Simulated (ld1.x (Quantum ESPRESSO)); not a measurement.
# A TM potential for neodymium, from input to tests, part 2 of 2

Do these settings give a usable potential? It is generated, then checked for transferability, scattering, ghosts and hardness.

ld1.x (Quantum ESPRESSO) 7.5; PBE, scalar-relativistic. Earlier steps stand in the parts before.

## 3. Transferability test

Nd.test.in

```
 &input
   title='Nd', zed=60., rel=1, dft='PBE', iswitch=2,
   config='[Xe] 4f4 5d0 6s2 6p0'
 /
 &test
   file_pseudo='Nd.UPF', nconf=8,
   configts(1)='4f4 5d0 6s2 6p0',
   configts(2)='4f4 5d0 6s1 6p0',
   configts(3)='4f4 5d0 6s0 6p0',
   configts(4)='4f3 5d0 6s0 6p0',
   configts(5)='4f4 5d0 6s0 6p1',
   configts(6)='4f3 5d0 6s2 6p0',
   configts(7)='4f4 5d0 6s0 6p2',
   configts(8)='4f5 5d0 6s0 6p0'
 /
```

The run is started by

```
$ ld1.x < Nd.test.in > Nd.test.out
```

Nd.test.out, the pseudopotential blocks, each with the warnings that came before it:

```text
     ---------------------- Testing the pseudopotential ----------------------

     Nd
     scalar relativistic calculation

     atomic number is 60.00   valence charge is  6.00
     dft =PBE   lsd =0 sic =0 latt =0  beta=0.20 tr2=1.0E-14
     mesh =1257 r(mesh) = 100.04854 xmin = -7.00 dx = 0.01250

     n l     nl             e AE (Ry)        e PS (Ry)    De AE-PS (Ry)
     4 3     4F   1( 4.00)       -0.12871       -0.12863       -0.00008
     3 2     5D   1( 0.00)       -0.14092       -0.14092       -0.00000
     1 0     6S   1( 2.00)       -0.25737       -0.25737        0.00000
     2 1     6P   1( 0.00)       -0.09054       -0.09054       -0.00000

     eps = 7.7E-15  iter =  9

     Etot =  -19247.976098 Ry,   -9623.988049 Ha, -261882.056035 eV
     Etotps =   -93.600523 Ry,     -46.800261 Ha,   -1273.499989 eV

     Ekin =      94.225798 Ry,      47.112899 Ha,    1282.007297 eV
     Encl =     -41.558988 Ry,     -20.779494 Ha,    -565.438831 eV
     Ehrt =      18.334859 Ry,       9.167429 Ha,     249.458461 eV
     Ecxc =     -85.801291 Ry,     -42.900646 Ha,   -1167.386037 eV
     (Ecc =     -74.576917 Ry,     -37.288458 Ha,   -1014.670645 eV)
     Epseu=     -78.800901 Ry,     -39.400451 Ha,   -1072.140879 eV

     ---------------------- End of pseudopotential test ----------------------

     BEWARE! Errors in PS-KS equations
     ---------------------- Testing the pseudopotential ----------------------

     Nd
     scalar relativistic calculation

     atomic number is 60.00   valence charge is  6.00
     dft =PBE   lsd =0 sic =0 latt =0  beta=0.20 tr2=1.0E-14
     mesh =1257 r(mesh) = 100.04854 xmin = -7.00 dx = 0.01250

     n l     nl             e AE (Ry)        e PS (Ry)    De AE-PS (Ry)
     4 3     4F   1( 4.00)       -0.56207       -0.56240        0.00033
     3 2     5D   1( 0.00)       -0.53759       -0.54045        0.00286
     1 0     6S   1( 1.00)       -0.60255       -0.60438        0.00183
     2 1     6P   1( 0.00)       -0.38499       -0.39013        0.00514  !

     eps = 2.4E-15  iter = 12

     Etot =  -19247.549946 Ry,   -9623.774973 Ha, -261876.257938 eV
     Etotps =   -93.173453 Ry,     -46.586726 Ha,   -1267.689402 eV
     dEtot_ae =       0.426152 Ry
     dEtot_ps =       0.427070 Ry,   Delta E=      -0.000918 Ry

     Ekin =      94.701376 Ry,      47.350688 Ha,    1288.477855 eV
     Encl =     -38.901839 Ry,     -19.450919 Ha,    -529.286480 eV
     Ehrt =      16.010855 Ry,       8.005428 Ha,     217.838782 eV
     Ecxc =     -85.548901 Ry,     -42.774450 Ha,   -1163.952092 eV
     (Ecc =     -74.576917 Ry,     -37.288458 Ha,   -1014.670645 eV)
     Epseu=     -79.434944 Ry,     -39.717472 Ha,   -1080.767467 eV

     ---------------------- End of pseudopotential test ----------------------

     Warning: n=1, l=0 expected 0 nodes, found 1
     Warning: n=2, l=1 expected 0 nodes, found 1
     ---------------------- Testing the pseudopotential ----------------------

     Nd
     scalar relativistic calculation

     atomic number is 60.00   valence charge is  6.00
     dft =PBE   lsd =0 sic =0 latt =0  beta=0.20 tr2=1.0E-14
     mesh =1257 r(mesh) = 100.04854 xmin = -7.00 dx = 0.01250

     n l     nl             e AE (Ry)        e PS (Ry)    De AE-PS (Ry)
     4 3     4F   1( 4.00)       -1.07123       -1.07276        0.00153
     3 2     5D   1( 0.00)       -0.99726       -1.00616        0.00890  !
     1 0     6S   1( 0.00)       -0.98448       -0.98448        0.00000
     2 1     6P   1( 0.00)       -0.70745       -0.79667        0.08922  !

     eps = 9.2E-17  iter =  7

     Etot =  -19246.757139 Ry,   -9623.378569 Ha, -261865.471244 eV
     Etotps =   -92.376803 Ry,     -46.188401 Ha,   -1256.850427 eV
     dEtot_ae =       1.218960 Ry
     dEtot_ps =       1.223720 Ry,   Delta E=      -0.004761 Ry

     Ekin =      95.174685 Ry,      47.587342 Ha,    1294.917556 eV
     Encl =     -35.750998 Ry,     -17.875499 Ha,    -486.417109 eV
     Ehrt =      13.737991 Ry,       6.868995 Ha,     186.914888 eV
     Ecxc =     -85.281936 Ry,     -42.640968 Ha,   -1160.319852 eV
     (Ecc =     -74.576917 Ry,     -37.288458 Ha,   -1014.670645 eV)
     Epseu=     -80.256544 Ry,     -40.128272 Ha,   -1091.945910 eV

     ---------------------- End of pseudopotential test ----------------------

     BEWARE! Errors in PS-KS equations
     Warning: n=3, l=2 expected 0 nodes, found 1
     Warning: n=4, l=3 expected 0 nodes, found 1
     ---------------------- Testing the pseudopotential ----------------------

     Nd
     scalar relativistic calculation

     atomic number is 60.00   valence charge is  6.00
     dft =PBE   lsd =0 sic =0 latt =0  beta=0.20 tr2=1.0E-14
     mesh =1257 r(mesh) = 100.04854 xmin = -7.00 dx = 0.01250

     n l     nl             e AE (Ry)        e PS (Ry)    De AE-PS (Ry)
     4 3     4F   1( 3.00)       -2.26253       -2.54735        0.28483  !
     3 2     5D   1( 0.00)       -1.77290       -1.85053        0.07763  !
     1 0     6S   1( 0.00)       -1.56798       -1.56798        0.00000
     2 1     6P   1( 0.00)       -1.21126       -1.21126        0.00000

     eps = 8.5E-16  iter =  7

     Etot =  -19245.107187 Ry,   -9622.553593 Ha, -261843.022501 eV
     Etotps =   -90.600009 Ry,     -45.300005 Ha,   -1232.675925 eV
     dEtot_ae =       2.868912 Ry
     dEtot_ps =       3.000513 Ry,   Delta E=      -0.131602 Ry

     Ekin =      79.150535 Ry,      39.575268 Ha,    1076.897892 eV
     Encl =     -27.757709 Ry,     -13.878855 Ha,    -377.662872 eV
     Ehrt =       8.531050 Ry,       4.265525 Ha,     116.070853 eV
     Ecxc =     -83.191329 Ry,     -41.595665 Ha,   -1131.875697 eV
     (Ecc =     -74.576917 Ry,     -37.288458 Ha,   -1014.670645 eV)
     Epseu=     -67.332556 Ry,     -33.666278 Ha,    -916.106100 eV

     ---------------------- End of pseudopotential test ----------------------

     ---------------------- Testing the pseudopotential ----------------------

     Nd
     scalar relativistic calculation

     atomic number is 60.00   valence charge is  6.00
     dft =PBE   lsd =0 sic =0 latt =0  beta=0.20 tr2=1.0E-14
     mesh =1257 r(mesh) = 100.04854 xmin = -7.00 dx = 0.01250

     n l     nl             e AE (Ry)        e PS (Ry)    De AE-PS (Ry)
     4 3     4F   1( 4.00)       -0.64523       -0.60075       -0.04448  !
     3 2     5D   1( 0.00)       -0.60250       -0.58043       -0.02207  !
     1 0     6S   1( 0.00)       -0.65042       -0.63667       -0.01375  !
     2 1     6P   1( 1.00)       -0.43113       -0.42464       -0.00649  !

     eps = 6.5E-15  iter = 18

     Etot =  -19247.331379 Ry,   -9623.665690 Ha, -261873.284183 eV
     Etotps =   -92.960085 Ry,     -46.480043 Ha,   -1264.786393 eV
     dEtot_ae =       0.644719 Ry
     dEtot_ps =       0.640437 Ry,   Delta E=       0.004282 Ry

     Ekin =      94.680405 Ry,      47.340203 Ha,    1288.192540 eV
     Encl =     -38.674205 Ry,     -19.337102 Ha,    -526.189361 eV
     Ehrt =      15.822667 Ry,       7.911333 Ha,     215.278351 eV
     Ecxc =     -85.538849 Ry,     -42.769425 Ha,   -1163.815335 eV
     (Ecc =     -74.576917 Ry,     -37.288458 Ha,   -1014.670645 eV)
     Epseu=     -79.250103 Ry,     -39.625052 Ha,   -1078.252588 eV

     ---------------------- End of pseudopotential test ----------------------

     BEWARE! Errors in PS-KS equations
     ---------------------- Testing the pseudopotential ----------------------

     Nd
     scalar relativistic calculation

     atomic number is 60.00   valence charge is  6.00
     dft =PBE   lsd =0 sic =0 latt =0  beta=0.20 tr2=1.0E-14
     mesh =1257 r(mesh) = 100.04854 xmin = -7.00 dx = 0.01250

     n l     nl             e AE (Ry)        e PS (Ry)    De AE-PS (Ry)
     4 3     4F   1( 3.00)       -1.12236       -1.64645        0.52409  !
     3 2     5D   1( 0.00)       -0.73900       -0.73900        0.00000
     1 0     6S   1( 2.00)       -0.71219       -0.71219        0.00000
     2 1     6P   1( 0.00)       -0.45753       -0.45753        0.00000

     eps = 2.6E-24  iter =  6

     Etot =  -19247.374456 Ry,   -9623.687228 Ha, -261873.870276 eV
     Etotps =   -80.940658 Ry,     -40.470329 Ha,   -1101.253752 eV
     dEtot_ae =       0.601642 Ry
     dEtot_ps =      12.659865 Ry,   Delta E=     -12.058223 Ry

     Ekin =      -6.363741 Ry,      -3.181871 Ha,     -86.583107 eV
     Encl =       0.000000 Ry,       0.000000 Ha,       0.000000 eV
     Ehrt =       0.000000 Ry,       0.000000 Ha,       0.000000 eV
     Ecxc =     -74.576917 Ry,     -37.288458 Ha,   -1014.670645 eV
     (Ecc =     -74.576917 Ry,     -37.288458 Ha,   -1014.670645 eV)

     ---------------------- End of pseudopotential test ----------------------

     BEWARE! Errors in PS-KS equations
     ---------------------- Testing the pseudopotential ----------------------

     Nd
     scalar relativistic calculation

     atomic number is 60.00   valence charge is  6.00
     dft =PBE   lsd =0 sic =0 latt =0  beta=0.20 tr2=1.0E-14
     mesh =1257 r(mesh) = 100.04854 xmin = -7.00 dx = 0.01250

     n l     nl             e AE (Ry)        e PS (Ry)    De AE-PS (Ry)
     4 3     4F   1( 4.00)       -0.29599       -0.28218       -0.01381  !
     3 2     5D   1( 0.00)       -0.26891       -0.26317       -0.00575  !
     1 0     6S   1( 0.00)       -0.34713       -0.34305       -0.00408
     2 1     6P   1( 2.00)       -0.16395       -0.16136       -0.00260

     eps = 5.6E-15  iter = 16

     Etot =  -19247.625972 Ry,   -9623.812986 Ha, -261877.292326 eV
     Etotps =   -93.250287 Ry,     -46.625144 Ha,   -1268.734793 eV
     dEtot_ae =       0.350126 Ry
     dEtot_ps =       0.350235 Ry,   Delta E=      -0.000109 Ry

     Ekin =      94.838981 Ry,      47.419490 Ha,    1290.350070 eV
     Encl =     -40.576012 Ry,     -20.288006 Ha,    -552.064761 eV
     Ehrt =      17.548912 Ry,       8.774456 Ha,     238.765106 eV
     Ecxc =     -85.709414 Ry,     -42.854707 Ha,   -1166.135984 eV
     (Ecc =     -74.576917 Ry,     -37.288458 Ha,   -1014.670645 eV)
     Epseu=     -79.352754 Ry,     -39.676377 Ha,   -1079.649223 eV

     ---------------------- End of pseudopotential test ----------------------

     BEWARE! Errors in PS-KS equations
     ---------------------- Testing the pseudopotential ----------------------

     Nd
     scalar relativistic calculation

     atomic number is 60.00   valence charge is  6.00
     dft =PBE   lsd =0 sic =0 latt =0  beta=0.20 tr2=1.0E-14
     mesh =1257 r(mesh) = 100.04854 xmin = -7.00 dx = 0.01250

     n l     nl             e AE (Ry)        e PS (Ry)    De AE-PS (Ry)
     4 3     4F   1( 5.00)       -0.21911       -0.02625       -0.19286  !
     3 2     5D   1( 0.00)       -0.40307       -0.40307        0.00000
     1 0     6S   1( 0.00)       -0.52008       -0.52008        0.00000
     2 1     6P   1( 0.00)       -0.32879       -0.32879        0.00000

     eps = 2.8E-28  iter =  7

     Etot =  -19247.361664 Ry,   -9623.680832 Ha, -261873.696223 eV
     Etotps =   -74.708181 Ry,     -37.354091 Ha,   -1016.456588 eV
     dEtot_ae =       0.614435 Ry
     dEtot_ps =      18.892342 Ry,   Delta E=     -18.277907 Ry

     Ekin =      -0.131264 Ry,      -0.065632 Ha,      -1.785943 eV
     Encl =       0.000000 Ry,       0.000000 Ha,       0.000000 eV
     Ehrt =       0.000000 Ry,       0.000000 Ha,       0.000000 eV
     Ecxc =     -74.576917 Ry,     -37.288458 Ha,   -1014.670645 eV
     (Ecc =     -74.576917 Ry,     -37.288458 Ha,   -1014.670645 eV)

     ---------------------- End of pseudopotential test ----------------------
```

5 tests gave no usable energy difference (4f4 5d0 6s1 6p0; 4f3 5d0 6s0 6p0; 4f3 5d0 6s2 6p0; 4f4 5d0 6s0 6p2; others).

Excitation and ionisation energies from 4f4 5d0 6s2 6p0, with the error of the potential. A star marks tests that logged a warning.

```tsv
valence configuration	charge	ΔE all-electron (eV)	error AE − PS (meV)
4f4 5d0 6s0 6p0 *	+2	16.585	-65
4f4 5d0 6s0 6p1	+1	8.772	+58
```

## 4. Does it scatter like the atom?

Taken from the files of the generation run. The phase is arctan(r·u′/u) with u = r·R, unwrapped, with energies in Ry. A pole is an energy at which the radial function vanishes at the test radius. The pseudo phase is shifted by a multiple of π to meet the all-electron one at the reference energy. Levels narrower than the energy grid can be missing from the poles. The last column is the largest difference on the grid between −1 and +1 Ry.

```tsv
channel	radius (bohr)	reference (Ry)	poles AE	poles PS	window around the reference with phases within 0.05 rad (Ry)	largest difference near zero (rad)
s	4.31	-0.26	0.44, 3.71	-0.75, 0.44, 3.00	-0.7 to 1.4	3.076
p	4.31	-0.09	-1.61, 1.06, 4.54	0.20, 1.31, 4.32	-1.5 to 0.0	3.079
d	4.31	-0.14	0.06, 2.30	0.06, 2.36	below 0.9	0.055
f	4.31	-0.13	-0.12, 1.62, 4.23	-0.12, 1.72, 4.82	below 0.6	0.083
```

Phases (rad) along the scan:

| E (Ry) | p AE | p PS | f AE | f PS |
| --- | --- | --- | --- | --- |
| -2.00 | 1.384 | -1.749 | 1.418 | 1.418 |
| -1.52 | -1.740 | -1.781 | 1.399 | 1.399 |
| -1.04 | -1.822 | -1.835 | 1.371 | 1.371 |
| -0.56 | -1.949 | -1.961 | 1.323 | 1.323 |
| -0.08 | -2.581 | -2.581 | -1.808 | -1.806 |
| 0.40 | -4.384 | -7.298 | -2.177 | -2.164 |
| 0.88 | -4.664 | -7.743 | -4.046 | -3.963 |
| 1.36 | -4.775 | -7.864 | -4.619 | -4.591 |
| 1.84 | -4.886 | -7.955 | -4.777 | -4.742 |
| 2.32 | -5.196 | -8.120 | -4.965 | -4.865 |
| 2.80 | -7.207 | -9.691 | -6.616 | -5.205 |
| 3.28 | -7.672 | -10.798 | -7.662 | -7.333 |
| 3.76 | -7.777 | -10.928 | -7.792 | -7.702 |
| 4.24 | -7.829 | -10.988 | -7.855 | -7.795 |
| 4.72 | -7.868 | -11.034 | -7.908 | -7.845 |

## 5. Cutoff and ghost test in a Bessel basis

A separate test, outside the generator: the pseudo-atom's Hamiltonian at the reference potential is diagonalised in spherical Bessel functions j_l(qr) that vanish at 20 bohr, with q² up to the cutoff.

All-electron valence levels (Ry): 6s -0.2574, 6p -0.0905, 5d -0.1409, 4f -0.1287. The lowest levels of each channel (Ry) by cutoff; the last column sums, over occupied levels, occupation times the distance from the level at 400 Ry. A positive value at high cutoff is not a bound level.

```csv
cutoff (Ry),s #1,s #2,p #1,d #1,f #1,Σ f·Δε (mRy)
8,-0.7433,-0.2573,-0.0904,-0.1305,0.0890,870.4
18,-0.7593,-0.2574,-0.0905,-0.1409,0.0890,870.3
35,-0.7595,-0.2574,-0.0905,-0.1409,0.0890,870.2
55,-0.7595,-0.2574,-0.0905,-0.1409,0.0890,870.2
90,-0.7595,-0.2574,-0.0905,-0.1409,0.0890,870.1
140,-0.7595,-0.2574,-0.0905,-0.1409,0.0886,868.7
230,-0.7595,-0.2574,-0.0905,-0.1409,-0.1249,14.7
260,-0.7595,-0.2574,-0.0905,-0.1409,-0.1281,2.0
300,-0.7595,-0.2574,-0.0905,-0.1409,-0.1285,0.4
400,-0.7595,-0.2574,-0.0905,-0.1409,-0.1286,0.0
```

The sum stays within 10 mRy from 260 Ry and within 1 mRy from 300 Ry. The sum leaves out empty levels, which can need more. Ghost test: ghost state, bound below the all-electron valence or empty levels of the same l: s at -10.3 eV.

## 6. Results

The summary covers parts 1 to 2.

```
                                                quantity                                                                            value
               cutoffs for 10 and 1 mRy, occupied levels                                                                260 Ry and 300 Ry
                                            bound ghosts                                                                   s at -10.33 eV
                            largest test error (AE − PS)  -65 meV, for 4f4 5d0 6s0 6p0 (one of 6 tests with a warning) (5 tests unsolved)
largest phase difference near zero energy, channels read                                                                        3.079 rad
```

What this shows: A bound ghost (s) makes it unfit for use: electrons can fall into a state that the atom doesn't have. By total energies transferability is fair where solved: the largest error is 65 meV on 16.6 eV, for 4f4 5d0 6s0 6p0. Of the tests 5 gave no usable energy difference, which is a warning in itself. It counts as very hard, with 260 Ry needed at the looser tolerance. The slowest occupied level is 4f: taken alone it needs 260 Ry to come within 1 mRy, against 6 Ry or less for 6s. Near zero energy the largest phase difference among the channels read is 3.08 rad, in the p channel. A step near π is an extra or missing state, not a misfit of shape. The pseudo curves have poles with no partner nearby in the atom's: s at -0.75 Ry, p at 0.20 Ry. At positive energy that is a spurious or a displaced resonance.

The calculation behind this took 2.3 s (wall time) on one thread of Arm Neoverse V1. The machine was shared with other jobs.
